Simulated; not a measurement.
# K3Zr2S: a trial structure relaxed, part 2 of 3

Aim: relax a trial structure of K3Zr2S and see where it ends.

DFT PBE, scalar-relativistic, plane waves, PAW. Earlier steps stand in the parts before.

### 3 A loose first relaxation

Input file input.yaml:

```yaml
crystal:
  lattice:
    - [4.17509106, 0.0, 0.0]
    - [-2.08754553, 3.61573492, 0.0]
    - [0.0, 0.0, 6.9506392]
  atoms:
    - { symbol: K, position: [0.5, 0.0, 0.5] }
    - { symbol: K, position: [0.0, 0.5, 0.5] }
    - { symbol: K, position: [0.5, 0.5, 0.5] }
    - { symbol: Zr, position: [0.33333333, 0.66666667, 0.0] }
    - { symbol: Zr, position: [0.66666667, 0.33333333, 0.0] }
    - { symbol: S, position: [0.0, 0.0, 0.5] }
basis:
  ecutwfc: 420
kpoints:
  mp_grid: { grid: [6, 6, 4] }
hamiltonian:
  xc: pbe
scf:
  occupations: { method: gaussian, width: 0.1 }
  lower_state_search: "off"
output:
  forces: true
  stress: true
  eigenvalues: true
relax:
  adjacent_minimum: "off"
  f_tol: 0.04
  max_steps: 70
  cell: { stress_tol: 0.4 }
```

The run is started by

```bash
$ dft run input.yaml --threads 1 --pin off --max-ram 2560MiB --backend cpu --events-out ev --progress --plain --runs-dir out
```

What it wrote:

```text
Warning: RAYON_NUM_THREADS=1 ignored (pool sized by the plan → 1); use --threads N
Engine: dft, aarch64-unknown-linux-gnu
Pseudopotentials: kind: paw
Pseudopotential: K, paw, valence charge 9, recommended cutoff 420 eV (normal), K.paw
Pseudopotential: Zr, paw, valence charge 12, recommended cutoff 420 eV (normal), Zr.paw
Pseudopotential: S, paw, valence charge 6, recommended cutoff 420 eV (normal), S.paw
Functional definition: PBE
  parameter kappa = 0.804
  parameter beta = 0.06672455060314922
  exchange = pbe_x(kappa = kappa, mu = beta*pi^2/3)
  correlation = pbe_c(beta = beta)
Crystal: 6 atoms, lattice volume = 104.927 Å³
Basis set: ecut = 420 eV, 2033 PW (Γ), exchange–correlation on 60×60×96 points (8 copies of the dense FFT grid, shifted against one another)
Bands: 35, of which v1, the nominal top of the filled ones, is band 29 counted from 1 (28 counted from 0)
Symmetry: 24 space group operations
Space group: P6/mmm (ITA 191), of the structure as read, at distance tolerance 4.7e-5 Å
k-points: 21 of 144
Non-local potential: K, projectors of the file, l = 0: 3, l = 1: 2, l = 2: 2
Non-local potential: Zr, projectors of the file, l = 0: 3, l = 1: 2, l = 2: 2, l = 3: 2
Non-local potential: S, projectors of the file, l = 0: 2, l = 1: 2, l = 2: 2
PAW form: soft (Blöchl's): semilocal exchange-correlation on the pseudo side does not see the compensation charge
PAW one-centre angular grid: K, 110 points (default); XC on 64 Gauss nodes
PAW one-centre angular grid: Zr, 590 points (default); XC on 64 Gauss nodes
PAW one-centre angular grid: S, 110 points (default); XC on 64 Gauss nodes
Initial density: superposition of atomic densities (neutral atoms: chi_scale 0, normalization atom), corrected by the library's trained network
Initial wavefunctions: pseudopotential atomic-orbital guess
Functional: x = pbe(κ = 0.804, μ = 0.2195149727645171), c = pbe(β = 0.06672455060314922)
SCF iter   1: F=—  HF=-13852.172444 eV  |F-HF|=—  |Δ(HF+E_count)|=         —  Δρ=7.42e-2  dr2=3.42e1  ethr=1.77e-3  ⟨swp⟩=11.1  Hψ=4470  notcnv=0
preconditioner: auto → Kerker (q_TF=auto, 2.464 Å⁻¹)  [metal: Δε(μ)=0.013 eV  Ē_g=10.098 eV  σ=0.100 eV  W_gap=0.07  n_scr=22 (ndim 8)  ℏωp=19.7 eV  f_vac=0.000  D(μ)=8.11/eV (n_scr^D=98)]
SCF iter   2: F=—  HF=-13849.359710 eV  |F-HF|=—  |Δ(HF+E_count)|=    2.81e0  Δρ=2.40e-2  dr2=1.10e0  ethr=1.77e-3  ⟨swp⟩=3.4  Hψ=1664  notcnv=0  defer=16
SCF iter   3: F=—  HF=-13849.178261 eV  |F-HF|=—  |Δ(HF+E_count)|=   1.81e-1  Δρ=1.55e-2  dr2=5.28e-1  ethr=1.77e-3  ⟨swp⟩=1.9  Hψ=951  notcnv=0  defer=24
SCF iter   4: F=—  HF=-13849.055375 eV  |F-HF|=—  |Δ(HF+E_count)|=   1.23e-1  Δρ=7.46e-3  dr2=1.09e-1  ethr=9.26e-4  ⟨swp⟩=2.1  Hψ=989  notcnv=0  defer=31
SCF iter   5: F=—  HF=-13849.028920 eV  |F-HF|=—  |Δ(HF+E_count)|=   2.65e-2  Δρ=1.79e-3  dr2=7.82e-3  ethr=1.91e-4  ⟨swp⟩=2.0  Hψ=1116  notcnv=0  defer=31
SCF iter   6: F=—  HF=-13849.028208 eV  |F-HF|=—  |Δ(HF+E_count)|=   7.12e-4  Δρ=5.36e-4  dr2=5.11e-4  ethr=1.37e-5  ⟨swp⟩=2.0  Hψ=879  notcnv=0  defer=31
SCF iter   7: F=—  HF=-13849.028262 eV  |F-HF|=—  |Δ(HF+E_count)|=   5.41e-5  Δρ=1.42e-4  dr2=4.39e-5  ethr=8.96e-7  ⟨swp⟩=2.0  Hψ=878  notcnv=0  defer=31
SCF iter   8: F=—  HF=-13849.028259 eV  |F-HF|=—  |Δ(HF+E_count)|=   3.40e-6  Δρ=3.56e-5  dr2=1.64e-6  ethr=7.71e-8  ⟨swp⟩=2.0  Hψ=821  notcnv=0  defer=31
SCF iter   9: F=—  HF=-13849.028259 eV  |F-HF|=—  |Δ(HF+E_count)|=   1.82e-7  Δρ=1.60e-5  dr2=4.44e-7  ethr=2.88e-9  ⟨swp⟩=2.1  Hψ=1102  notcnv=0  defer=31
SCF iter  10: F=-13849.028259 eV  HF=-13849.028259 eV  |F-HF|=5.03e-9  |Δ(HF+E_count)|=   4.14e-8  Δρ=3.13e-6  dr2=1.54e-8  ethr=1.75e-10  ⟨swp⟩=8.9  Hψ=3558  notcnv=0
SCF 1 converged in 10 iterations: F = -13849.028259 eV  dr2 = 1.54e-8
relax step   1: F+E_penalty+E_count = -13849.02825898 eV  Δ(F+E_penalty+E_count) = +0.000e0 eV  max|allowed force component| = 7.093e-17 eV/Å  Δτ_max = 0.0000 Å  P = +98.674 GPa  Ω = 104.927 Å³  (10 SCF iters, dr2 threshold 1.00e-7 eV, accepted)
Crystal: 6 atoms, lattice volume = 115.545 Å³
Basis set: ecut = 420 eV, 2297 PW (Γ), exchange–correlation on 60×60×96 points (8 copies of the dense FFT grid, shifted against one another)
Initial density: handed on by an earlier stage of this run
Initial wavefunctions: those handed on with the density
iter 1 solved again at ethr=4.35e-4 eV; its pass at ethr=3.10e-3 eV (dr2=2.48e-1 eV) is discarded
SCF iter   1: F=—  HF=-13857.302382 eV  |F-HF|=—  |Δ(HF+E_count)|=         —  Δρ=1.15e-2  dr2=2.54e-1  ethr=4.35e-4  ⟨swp⟩=1.0  Hψ=3870  notcnv=0
preconditioner: auto → Kerker (q_TF=auto, 2.425 Å⁻¹)  [metal: Δε(μ)=0.005 eV  Ē_g=10.331 eV  σ=0.100 eV  W_gap=0.03  n_scr=22 (ndim 8)  ℏωp=19.8 eV  f_vac=0.000  D(μ)=8.71/eV (n_scr^D=98)]
SCF iter   2: F=—  HF=-13857.254253 eV  |F-HF|=—  |Δ(HF+E_count)|=   4.81e-2  Δρ=6.77e-3  dr2=1.05e-1  ethr=4.35e-4  ⟨swp⟩=1.8  Hψ=794  notcnv=0
SCF iter   3: F=—  HF=-13857.222622 eV  |F-HF|=—  |Δ(HF+E_count)|=   3.16e-2  Δρ=1.61e-3  dr2=5.94e-3  ethr=1.84e-4  ⟨swp⟩=2.7  Hψ=1330  notcnv=0
SCF iter   4: F=—  HF=-13857.221875 eV  |F-HF|=—  |Δ(HF+E_count)|=   7.47e-4  Δρ=7.52e-4  dr2=2.14e-3  ethr=1.04e-5  ⟨swp⟩=2.0  Hψ=942  notcnv=0
SCF iter   5: F=—  HF=-13857.221792 eV  |F-HF|=—  |Δ(HF+E_count)|=   8.25e-5  Δρ=2.77e-4  dr2=1.44e-4  ethr=3.76e-6  ⟨swp⟩=1.4  Hψ=749  notcnv=0
SCF iter   6: F=—  HF=-13857.221812 eV  |F-HF|=—  |Δ(HF+E_count)|=   1.98e-5  Δρ=9.69e-5  dr2=1.40e-5  ethr=2.53e-7  ⟨swp⟩=2.0  Hψ=920  notcnv=0
SCF iter   7: F=—  HF=-13857.221817 eV  |F-HF|=—  |Δ(HF+E_count)|=   4.73e-6  Δρ=2.61e-5  dr2=1.34e-6  ethr=2.46e-8  ⟨swp⟩=2.0  Hψ=896  notcnv=0
SCF iter   8: F=-13857.221817 eV  HF=-13857.221817 eV  |F-HF|=2.02e-8  |Δ(HF+E_count)|=   5.00e-7  Δρ=6.12e-6  dr2=5.54e-8  ethr=1.05e-9  ⟨swp⟩=6.2  Hψ=2917  notcnv=0
SCF 2 converged in 8 iterations: F = -13857.221817 eV  dr2 = 5.54e-8
relax step   2: F+E_penalty+E_count = -13857.22181746 eV  Δ(F+E_penalty+E_count) = -8.194e0 eV  max|allowed force component| = 1.480e-16 eV/Å  Δτ_max = 0.0000 Å  P = +71.076 GPa  Ω = 115.545 Å³  energy of the carried Pulay correction = -2.081e-3 eV  (8 SCF iters, dr2 threshold 6.00e-7 eV, accepted)
Crystal: 6 atoms, lattice volume = 127.129 Å³
Basis set: ecut = 420 eV, 2477 PW (Γ), exchange–correlation on 60×60×96 points (8 copies of the dense FFT grid, shifted against one another)
iter 1 solved again at ethr=2.01e-4 eV; its pass at ethr=3.10e-3 eV (dr2=1.15e-1 eV) is discarded
SCF iter   1: F=—  HF=-13863.333580 eV  |F-HF|=—  |Δ(HF+E_count)|=         —  Δρ=7.76e-3  dr2=1.18e-1  ethr=2.01e-4  ⟨swp⟩=1.4  Hψ=3767  notcnv=0
preconditioner: auto → Kerker (q_TF=auto, 2.387 Å⁻¹)  [metal: Δε(μ)=0.028 eV  Ē_g=10.233 eV  σ=0.100 eV  W_gap=0.16  n_scr=22 (ndim 8)  ℏωp=19.0 eV  f_vac=0.000  D(μ)=14.43/eV (n_scr^D=196)]
SCF iter   2: F=—  HF=-13863.316991 eV  |F-HF|=—  |Δ(HF+E_count)|=   1.66e-2  Δρ=4.77e-3  dr2=5.27e-2  ethr=2.01e-4  ⟨swp⟩=1.0  Hψ=735  notcnv=0
SCF iter   3: F=—  HF=-13863.302629 eV  |F-HF|=—  |Δ(HF+E_count)|=   1.44e-2  Δρ=1.09e-3  dr2=2.90e-3  ethr=9.25e-5  ⟨swp⟩=3.0  Hψ=1406  notcnv=0
SCF iter   4: F=—  HF=-13863.302308 eV  |F-HF|=—  |Δ(HF+E_count)|=   3.21e-4  Δρ=3.21e-4  dr2=2.38e-4  ethr=5.08e-6  ⟨swp⟩=2.0  Hψ=920  notcnv=0
SCF iter   5: F=—  HF=-13863.302406 eV  |F-HF|=—  |Δ(HF+E_count)|=   9.82e-5  Δρ=1.28e-4  dr2=2.95e-5  ethr=4.17e-7  ⟨swp⟩=2.2  Hψ=933  notcnv=0
SCF iter   6: F=—  HF=-13863.302414 eV  |F-HF|=—  |Δ(HF+E_count)|=   8.27e-6  Δρ=4.56e-5  dr2=5.27e-6  ethr=5.17e-8  ⟨swp⟩=2.0  Hψ=842  notcnv=0
SCF iter   7: F=-13863.302415 eV  HF=-13863.302415 eV  |F-HF|=1.45e-7  |Δ(HF+E_count)|=   1.18e-6  Δρ=1.14e-5  dr2=1.82e-7  ethr=1.05e-9  ⟨swp⟩=4.3  Hψ=2891  notcnv=0
the search or the solves at the SCF's close seem to have found levels that the self-consistency loop had missed (the run counts 1). By its estimate they hold under 1e-12 electrons; where the run keeps them, the occupations were computed again with them
SCF 3 converged in 7 iterations: F = -13863.302415 eV  dr2 = 1.82e-7
relax step   3: F+E_penalty+E_count = -13863.30241535 eV  Δ(F+E_penalty+E_count) = -6.081e0 eV  max|allowed force component| = 3.084e-17 eV/Å  Δτ_max = 0.0000 Å  P = +50.549 GPa  Ω = 127.129 Å³  energy of the carried Pulay correction = -4.137e-3 eV  (7 SCF iters, dr2 threshold 6.00e-7 eV, accepted)
[... from here on, the SCF cycles and remarks between the steps are left out ...]
relax step   4: F+E_penalty+E_count = -13867.76259390 eV  Δ(F+E_penalty+E_count) = -4.460e0 eV  max|allowed force component| = 1.110e-16 eV/Å  Δτ_max = 0.0000 Å  P = +35.059 GPa  Ω = 139.451 Å³  energy of the carried Pulay correction = -6.122e-3 eV  (7 SCF iters, dr2 threshold 6.00e-7 eV, accepted)
relax step   5: F+E_penalty+E_count = -13870.92208049 eV  Δ(F+E_penalty+E_count) = -3.159e0 eV  max|allowed force component| = 7.401e-17 eV/Å  Δτ_max = 0.0000 Å  P = +23.126 GPa  Ω = 152.478 Å³  energy of the carried Pulay correction = -8.032e-3 eV  (7 SCF iters, dr2 threshold 6.00e-7 eV, accepted)
relax step   6: F+E_penalty+E_count = -13873.02410807 eV  Δ(F+E_penalty+E_count) = -2.102e0 eV  max|allowed force component| = 1.234e-17 eV/Å  Δτ_max = 0.0000 Å  P = +14.191 GPa  Ω = 166.338 Å³  energy of the carried Pulay correction = -9.879e-3 eV  (7 SCF iters, dr2 threshold 6.00e-7 eV, accepted)
relax step   7: F+E_penalty+E_count = -13874.31755019 eV  Δ(F+E_penalty+E_count) = -1.293e0 eV  max|allowed force component| = 6.708e-17 eV/Å  Δτ_max = 0.0000 Å  P = +7.298 GPa  Ω = 180.347 Å³  energy of the carried Pulay correction = -1.162e-2 eV  (9 SCF iters, dr2 threshold 6.00e-7 eV, accepted)
relax step   8: F+E_penalty+E_count = -13874.87518883 eV  Δ(F+E_penalty+E_count) = -5.576e-1 eV  max|allowed force component| = 6.553e-18 eV/Å  Δτ_max = 0.0000 Å  P = +1.652 GPa  Ω = 195.101 Å³  energy of the carried Pulay correction = -1.331e-2 eV  (9 SCF iters, dr2 threshold 6.00e-7 eV, accepted)
relax step   9: F+E_penalty+E_count = -13874.91173129 eV  Δ(F+E_penalty+E_count) = -3.654e-2 eV  max|allowed force component| = 1.927e-17 eV/Å  Δτ_max = 0.0000 Å  P = +0.065 GPa  Ω = 199.523 Å³  energy of the carried Pulay correction = -1.380e-2 eV  (8 SCF iters, dr2 threshold 6.00e-7 eV, accepted)
relax step  10: F+E_penalty+E_count = -13875.71690088 eV  Δ(F+E_penalty+E_count) = -8.052e-1 eV  max|allowed force component| = 9.830e-18 eV/Å  Δτ_max = 0.0000 Å  P = +4.206 GPa  Ω = 199.523 Å³  stress off target by 5.94e0 GPa  SCF on the basis re-selected at this cell (its energy is not comparable with the rows above)  (10 SCF iters)
relax step  11: F+E_penalty+E_count = -13876.05553588 eV  Δ(F+E_penalty+E_count) = -3.386e-1 eV  max|allowed force component| = 4.795e-18 eV/Å  Δτ_max = 0.0000 Å  P = +2.084 GPa  Ω = 211.867 Å³  energy of the carried Pulay correction = -4.462e-4 eV  (9 SCF iters, dr2 threshold 6.00e-7 eV, accepted)
relax step  12: F+E_penalty+E_count = -13876.19851052 eV  Δ(F+E_penalty+E_count) = -1.430e-1 eV  max|allowed force component| = 9.252e-18 eV/Å  Δτ_max = 0.0000 Å  P = +0.501 GPa  Ω = 225.230 Å³  energy of the carried Pulay correction = -1.117e-3 eV  (9 SCF iters, dr2 threshold 6.00e-7 eV, accepted)
relax step  13: F+E_penalty+E_count = -13876.20947455 eV  Δ(F+E_penalty+E_count) = -1.096e-2 eV  max|allowed force component| = 1.446e-18 eV/Å  Δτ_max = 0.0000 Å  P = -0.066 GPa  Ω = 231.497 Å³  energy of the carried Pulay correction = -1.509e-3 eV  (8 SCF iters, dr2 threshold 6.00e-7 eV, accepted)
Basis set: ecut = 420 eV, 4541 PW (Γ), exchange–correlation on 90×90×96 points (8 copies of the dense FFT grid, shifted against one another)
iter 1 solved again at ethr=2.49e-6 eV; its pass at ethr=3.10e-3 eV (dr2=1.42e-3 eV) is discarded
SCF iter   1: F=—  HF=-13876.210605 eV  |F-HF|=—  |Δ(HF+E_count)|=         —  Δρ=1.01e-4  dr2=2.87e-6  ethr=2.49e-6  ⟨swp⟩=2.9  Hψ=4903  notcnv=0
eigensolver tolerance schedule: the retry pair's looser diagonalisation over-reported the residual by 494.51 of it (diagonalisation noise at 0.66 of the residual, at the tolerance the schedule requests for it); recorded, not acted on — ethr = c·dr2/N_el stays at c = 1.0e-1
preconditioner: auto → LDOS  [metal: Δε(μ)=0.009 eV  Ē_g=1.743 eV  σ=0.100 eV  W_gap=0.05  n_scr=40 (ndim 8)  ℏωp=9.5 eV  f_vac=0.041  D(μ)=22.53/eV (n_scr^D=278)  β→1.0]
SCF iter   2: F=—  HF=-13876.210897 eV  |F-HF|=—  |Δ(HF+E_count)|=   2.92e-4  Δρ=1.25e-5  dr2=3.98e-7  ethr=5.04e-9  ⟨swp⟩=2.2  Hψ=1356  notcnv=0
SCF iter   3: F=—  HF=-13876.210897 eV  |F-HF|=—  |Δ(HF+E_count)|=   2.51e-8  Δρ=8.43e-6  dr2=1.87e-7  ethr=6.99e-10  ⟨swp⟩=2.1  Hψ=1321  notcnv=0
SCF iter   4: F=—  HF=-13876.210897 eV  |F-HF|=—  |Δ(HF+E_count)|=   2.07e-8  Δρ=3.22e-6  dr2=6.50e-8  ethr=3.29e-10  ⟨swp⟩=1.1  Hψ=738  notcnv=0
SCF iter   5: F=—  HF=-13876.210897 eV  |F-HF|=—  |Δ(HF+E_count)|=   1.74e-8  Δρ=2.33e-6  dr2=3.10e-8  ethr=1.14e-10  ⟨swp⟩=2.0  Hψ=788  notcnv=0
SCF iter   6: F=—  HF=-13876.210897 eV  |F-HF|=—  |Δ(HF+E_count)|=   1.85e-8  Δρ=1.10e-6  dr2=9.49e-9  ethr=5.45e-11  ⟨swp⟩=1.9  Hψ=770  notcnv=0
SCF iter   7: F=-13876.210897 eV  HF=-13876.210897 eV  |F-HF|=6.62e-10  |Δ(HF+E_count)|=  7.39e-10  Δρ=3.74e-7  dr2=1.05e-9  ethr=6.74e-12  ⟨swp⟩=4.2  Hψ=2284  notcnv=0
SCF 14 converged in 7 iterations: F = -13876.210897 eV  dr2 = 1.05e-9
relax step  14: F+E_penalty+E_count = -13876.21089739 eV  Δ(F+E_penalty+E_count) = -1.423e-3 eV  max|allowed force component| = 4.626e-18 eV/Å  Δτ_max = 0.0000 Å  P = -0.066 GPa  Ω = 231.497 Å³  stress off target by 8.38e-2 GPa  SCF on the basis re-selected at this cell (its energy is not comparable with the rows above)  (7 SCF iters)
basis re-selected at this cell: Δ(F+E_penalty+E_count) = -1.423e-3 eV, ΔP = +0.000 GPa vs the last step (what re-selecting the basis moved, of the pressure what is left beyond the Pulay correction that the steps carried, after the strain that the cell walked since its last selection, with what the two solves' SCF thresholds leave and, on support functions, any second-order correction that the steps lacked; it is no measure of the basis error at this ecutwfc). The dense FFT grid was sized anew with the basis: this SCF ran on 45×45×48 points, the steps before it on 40×40×48, so part of this shift can come from that change (see relax.cell in the input reference). This SCF's stress stands 8.38e-2 GPa from its target on what of the cell is left free (relax.cell.stress_tol is 4.00e-1 GPa) and its largest allowed force component is 4.63e-18 eV/Å (relax.f_tol is 4.00e-2 eV/Å): within both
SCF converged after 7 iterations
Free energy (F): -13876.210897 eV
Harris-Foulkes:  -13876.210897 eV  (|F-HF|=6.62e-10)
Internal energy: -13876.098262 eV  (E = F + TS)
E sigma→0 (E₀):  -13876.154580 eV
Entropy (-TS):   -0.112636 eV (-18.773 meV/atom)
Fermi energy:    4.840453 eV
--- Per-component energies (eV) ---
  E_band       = -752.543160
  E_kinetic    = 1523.880516
  E_local      = -4201.310491  (includes V_loc(G=0)·N_el)
  E_nonlocal   = 233.653569
  E_hartree    = 1448.747253
  E_xc         = -816.997088
  E_vxc        = -952.014768  (∫ρ·V_xc dr)
  E_paw        = -8855.232184  (= ΣΔE_a)
  E_vpaw       = -254.246545  (= ΣTr[D̂ρ^β])
  E_aug_tail   = 0.000043  (compensation charges beyond the density's cutoff)
  E_ewald      = -3208.839881
  E_smearing   = -0.112636  (= −TS)
  E_closure    = 0.000000  (closes the sum)
  Σ components = -13876.210897   (vs F -13876.210897, Δ=0.00e0)
--- Forces (eV/Å), atoms counted from 1 ---
  atom   1  K      0.00000000     0.00000000     0.00000000
  atom   2  K      0.00000000     0.00000000     0.00000000
  atom   3  K      0.00000000     0.00000000     0.00000000
  atom   4  Zr     0.00000000    -0.00000000     0.00000000
  atom   5  Zr     0.00000000     0.00000000     0.00000000
  atom   6  S     -0.00000000     0.00000000     0.00000000
  max |Σ_I F_I| component: 2.31e-18 eV/Å
--- Stress (GPa, compression-positive) ---
       -0.083809       0.000000       0.000000
        0.000000      -0.083809       0.000000
        0.000000       0.000000      -0.030455
  P = ⅓ Tr σ = -0.0660 GPa (-0.660 kbar)
--- Band table (eV; the first three rows and the last of 21) ---
  k-point 0: bands = ["-44.8996", "-44.8803", "-26.8111", "-26.5108", "-26.5108", "-22.9925", "-22.9652", "-22.8791", "-22.8791", "-22.7537", "-22.7537", "-11.4737", "-10.5342", "-10.5342", "-10.2530", "-9.9416", "-9.9416", "-9.5951", "-9.5951", "-9.4904", "-6.2460", "1.9966", "3.4587", "3.5396", "3.5396", "4.2928", "4.9914", "4.9914", "5.0189", "5.0189", "5.3594", "5.4330", "5.4330", "6.0027", "6.0027"]
  k-point 1: bands = ["-44.8996", "-44.8803", "-26.8111", "-26.5108", "-26.5108", "-22.9923", "-22.9652", "-22.8791", "-22.8791", "-22.7537", "-22.7537", "-11.4731", "-10.5343", "-10.5343", "-10.2552", "-9.9413", "-9.9413", "-9.5951", "-9.5951", "-9.4904", "-6.2455", "2.0555", "3.5461", "3.5461", "3.6008", "4.3404", "4.8667", "4.8667", "4.9681", "5.0839", "5.0839", "5.3556", "5.3556", "5.5186", "6.1189"]
  k-point 2: bands = ["-44.8996", "-44.8803", "-26.8112", "-26.5108", "-26.5108", "-22.9921", "-22.9652", "-22.8791", "-22.8791", "-22.7537", "-22.7537", "-11.4726", "-10.5343", "-10.5343", "-10.2575", "-9.9409", "-9.9409", "-9.5951", "-9.5951", "-9.4904", "-6.2450", "2.1088", "3.5527", "3.5527", "3.9722", "4.2376", "4.7313", "4.7918", "4.7918", "4.9095", "5.1037", "5.1037", "5.2941", "5.2941", "6.2238"]
  k-point 20: bands = ["-44.8899", "-44.8899", "-26.6641", "-26.6641", "-26.5118", "-22.9787", "-22.9787", "-22.8923", "-22.8167", "-22.8167", "-22.7403", "-10.7811", "-10.7811", "-10.3483", "-10.1016", "-10.1016", "-9.9429", "-9.9160", "-9.8235", "-9.8235", "-5.9459", "2.8045", "2.8045", "3.2485", "3.5579", "3.5579", "4.4833", "4.5267", "4.9475", "4.9475", "4.9850", "4.9850", "6.2499", "6.2925", "6.2925"]
--- Relaxed structure (12 steps of the walk, 12 accepted, 2 SCFs on fresh bases) ---
  F+E_penalty+E_count = -13876.21089739 eV   max|allowed force component| = 4.626e-18 eV/Å   (the final SCF, on the basis selected at the relaxed cell)
  cell:  # Å, volume = 231.4974 Å³
    - [6.113764835222142, 1.3638522701574737e-33, 0.0]
    - [-3.056882417611071, 5.294675660066357, 0.0]
    - [0.0, 0.0, 7.151514709905701]
  atoms:
    - { symbol: K, position: [0.5, -5.370449498779834e-35, 0.49999999999999994] }
    - { symbol: K, position: [-2.7755575615628914e-17, 0.49999999999999994, 0.49999999999999994] }
    - { symbol: K, position: [0.5, 0.49999999999999994, 0.49999999999999994] }
    - { symbol: Zr, position: [0.3333333333333333, 0.6666666666666666, 0.0] }
    - { symbol: Zr, position: [0.6666666666666666, 0.3333333333333333, 0.0] }
    - { symbol: S, position: [-4.819935836266883e-35, -4.898830171293356e-35, 0.49999999999999994] }
```

Run time: 75 s. Hardware: 1 thread of Arm Neoverse V2, shared host; peak memory 0.52 GiB.

Step by step:

```
step  E - E(step 1) (eV/cell)  largest force component (eV/Å)  pressure (GPa)  volume (Å³)
   1                   0.0000                          0.0000           98.67       104.93
   2                  -8.1936                          0.0000           71.08       115.55
   3                 -14.2742                          0.0000           50.55       127.13
   4                 -18.7343                          0.0000           35.06       139.45
   5                 -21.8938                          0.0000           23.13       152.48
   6                 -23.9958                          0.0000           14.19       166.34
   7                 -25.2893                          0.0000            7.30       180.35
   8                 -25.8469                          0.0000            1.65       195.10
   9                 -25.8835                          0.0000            0.07       199.52
  10                 -26.6886                          0.0000            4.21       199.52
  11                 -27.0273                          0.0000            2.08       211.87
  12                 -27.1703                          0.0000            0.50       225.23
  13                 -27.1812                          0.0000           -0.07       231.50
  14                 -27.1826                          0.0000           -0.07       231.50
```

Step 1 is the start. Steps 10, 14 each repeat the geometry before them on a plane-wave basis chosen anew, so the energy can jump there without any move.

|  | before | after | change |
| --- | --- | --- | --- |
| a (Å) | 4.175 | 6.114 | +46.4 % |
| b (Å) | 4.175 | 6.114 | +46.4 % |
| c (Å) | 6.951 | 7.152 | +2.9 % |
| volume (Å³/atom) | 17.49 | 38.58 | +120.6 % |
| shortest distance (Å) | 2.088 | 3.057 | +46.4 % |
| space group (0.01 Å) | P6/mmm | P6/mmm | same |

Forces and stress were held to the start's 24 operations: a distortion of lower symmetry was not tested.

(Part 2 of 3 ends here.)
